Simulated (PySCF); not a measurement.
**AgBr (silver bromide): levels of theory compared**

Wanted: a comparison of 6 runs (HF/3-21G, B3LYP/def2-TZVPPD, CAM-B3LYP/def2-TZVPPD, PBE/def2-TZVPPD, PBE0/def2-TZVPPD, wB97M-V/def2-TZVPPD) of AgBr (silver bromide). Input form: a Python script.

Program for the calculation: PySCF 2.14.0.

2 further runs of the same task are left out: 2 set aside as unsound or not needed.

## Step 1: The molecule

AgBr: 2 atoms, total charge 0, spin state singlet. As SMILES, `[Br][Ag]`. The Br1–Ag2 distance was set to 2.770 Å, away from the relaxed value.

Bond lengths: Br1–Ag2 2.770 Å.

## Step 2: The energy at HF/3-21G (run 1)

Input file run.py:

```python
from pyscf import gto, scf

molecule = gto.Mole()
molecule.atom = '''
Br     2.546531    -0.949374     1.274072
Ag    -1.909568     0.629657    -0.973209
'''
molecule.max_memory = 1860
molecule.unit = 'bohr'
molecule.verbose = 3
molecule.charge = 0
molecule.basis = '3-21g'
molecule.spin = 0
molecule.build()

mf = scf.RHF(molecule)
mf.conv_tol = 1e-10
mf.kernel()
if not mf.converged:
    mf = mf.newton().run(mf.mo_coeff, mf.mo_occ)

etot = mf.e_tot
print(f'total energy: {etot:.8f} hartree')
```

The run is started by

```
$ OMP_NUM_THREADS=1 python run.py
```

What it wrote:

```text
converged SCF energy = -7733.59984770895
total energy: -7733.59984771 hartree
```

Run time: 4.5 s. Hardware: 1 thread of Intel Xeon at 2.50GHz (Skylake/Cascade Lake), shared host; peak memory 0.12 GiB.

## Step 3: The energy at B3LYP/def2-TZVPPD (core potential) (run 2)

Input file run.py:

```python
from pyscf import gto, dft

system = gto.Mole()
system.atom = 'Br 1.347566 -0.502387 0.674210; Ag -1.010500 0.333200 -0.515000'
system.ecp = {'Ag': 'def2-svp'}
system.verbose = 4
system.basis = 'def2-tzvppd'
system.max_memory = 1860
system.spin = 0
system.build()

calc0 = dft.RKS(system)
calc0.xc = 'b3lyp'
calc0.grids.level = 5
calc0.conv_tol = 1e-10
calc0.kernel()
if not calc0.converged:
    calc0 = calc0.newton().run(calc0.mo_coeff, calc0.mo_occ)

e_final = calc0.e_tot
print('E = %.10f Eh' % e_final)
```

The run is started by

```
$ OMP_NUM_THREADS=1 python run.py
```

What it wrote:

```text
PySCF version 2.14.0

[... 49 lines left out ...]
WARN: HOMO -0.590789564020098 == LUMO -0.590789521413493
[... 30 lines left out ...]
converged SCF energy = -2721.25791364891
E = -2721.2579136489 Eh
```

Run time: 44 s. Hardware: 1 thread of Intel Xeon at 2.50GHz (Skylake/Cascade Lake), shared host; peak memory 0.57 GiB.

## Step 4: A single-point energy at CAM-B3LYP/def2-TZVPPD (core potential) (run 3)

Input file run.py:

```python
from pyscf import gto, dft

mol = gto.M(
    atom='''
Br   1.347566  -0.502387   0.674210
Ag  -1.010500   0.333200  -0.515000
''',
    charge=0,
    spin=0,
    basis='def2-tzvppd',
    verbose=3,
    ecp={'Ag': 'def2-svp'},
    max_memory=1860,
)

myscf = dft.RKS(mol)
myscf.xc = 'cam-b3lyp'
myscf.conv_tol = 1e-10
myscf.grids.level = 5
myscf.kernel()
if not myscf.converged:
    myscf = myscf.newton().run(myscf.mo_coeff, myscf.mo_occ)

etot = myscf.e_tot
print('Final energy', etot)
```

The run is started by

```
$ OMP_NUM_THREADS=1 python run.py
```

What it wrote:

```text
converged SCF energy = -2721.26482352185
Final energy -2721.2648235218503
```

Run time: 2.4 min. Hardware: 1 thread of Intel Xeon at 2.50GHz (Skylake/Cascade Lake), shared host; peak memory 0.59 GiB.

Runs 4 to 5 aren't shown in full; the table further down has their settings and results.

## Step 5: The energy at wB97M-V/def2-TZVPPD (core potential) (run 6)

Input file job.py:

```python
from pyscf import gto, dft

molecule = gto.M(
    atom='''
Br       1.347566      -0.502387       0.674210
Ag      -1.010500       0.333200      -0.515000
''',
    verbose=4,
    max_memory=1860,
    basis='def2-tzvppd',
    charge=0,
    spin=0,
    ecp={'Ag': 'def2-svp'},
)

ks = dft.RKS(molecule, xc='wb97m-v')
ks.nlcgrids.level = 1
ks.grids.level = 5
ks.conv_tol = 1e-10
ks.kernel()
if not ks.converged:
    ks = ks.newton().run(ks.mo_coeff, ks.mo_occ)

e_tot = ks.e_tot
print('E(%s) = %.9f' % ('WB97M-V', e_tot))
```

The run is started by

```
$ OMP_NUM_THREADS=1 python job.py
```

What it wrote:

```text
PySCF version 2.14.0

[... 61 lines left out ...]
WARN: HOMO 0.0977545620691035 == LUMO 0.0984068782713449
[... 32 lines left out ...]
converged SCF energy = -2720.96448837362
E(WB97M-V) = -2720.964488374
```

Run time: 4.3 min. Hardware: 1 thread of Intel Xeon at 2.50GHz (Skylake/Cascade Lake), shared host; peak memory 0.67 GiB.

## Step 6: The series

```csv
run,level,core potential,integration grid,energy (Eh),dipole moment (D),HOMO energy (eV),LUMO energy (eV),wall time
1,HF/3-21G,–,–,-7733.599848,9.27,-8.52,-0.69,4.5 s
2,B3LYP/def2-TZVPPD (core potential),def2-svp,5,-2721.257914,6.27,-6.86,-4.06,44 s
3,CAM-B3LYP/def2-TZVPPD (core potential),def2-svp,5,-2721.264824,6.92,-8.27,-2.91,2.4 min
4,PBE/def2-TZVPPD (core potential),def2-svp,5,-2720.798485,5.69,-6.00,-4.53,44 s
5,PBE0/def2-TZVPPD (core potential),def2-svp,5,-2720.870084,6.68,-7.00,-3.68,48 s
6,wB97M-V/def2-TZVPPD (core potential),def2-svp,5,-2720.964488,7.31,-9.06,-2.00,4.3 min
```

## Step 7: What came out

| quantity | value |
| --- | --- |
| run 6: total energy | -2720.96449 Eh |
| run 6: dipole moment | 7.31 D |
| run 6: HOMO energy | -9.06 eV |
| run 6: LUMO energy | -2.00 eV |
| run 6: HOMO–LUMO gap | 7.06 eV |

**Reading.** The dipole moment (its size) runs from 5.69 D (PBE/def2-TZVPPD) to 9.27 D (HF/3-21G). The two ends differ in method and basis and core potential. The HOMO–LUMO gap runs from 1.47 eV (PBE/def2-TZVPPD) to 7.83 eV (HF/3-21G). Totals of different functionals can't be ranked against each other. Some runs of one species differ in core potentials or relativity; totals across that change don't compare. In run 1 relativity is left out where basis or elements ask for it. All runs together took 9 min, the longest 4.3 min.
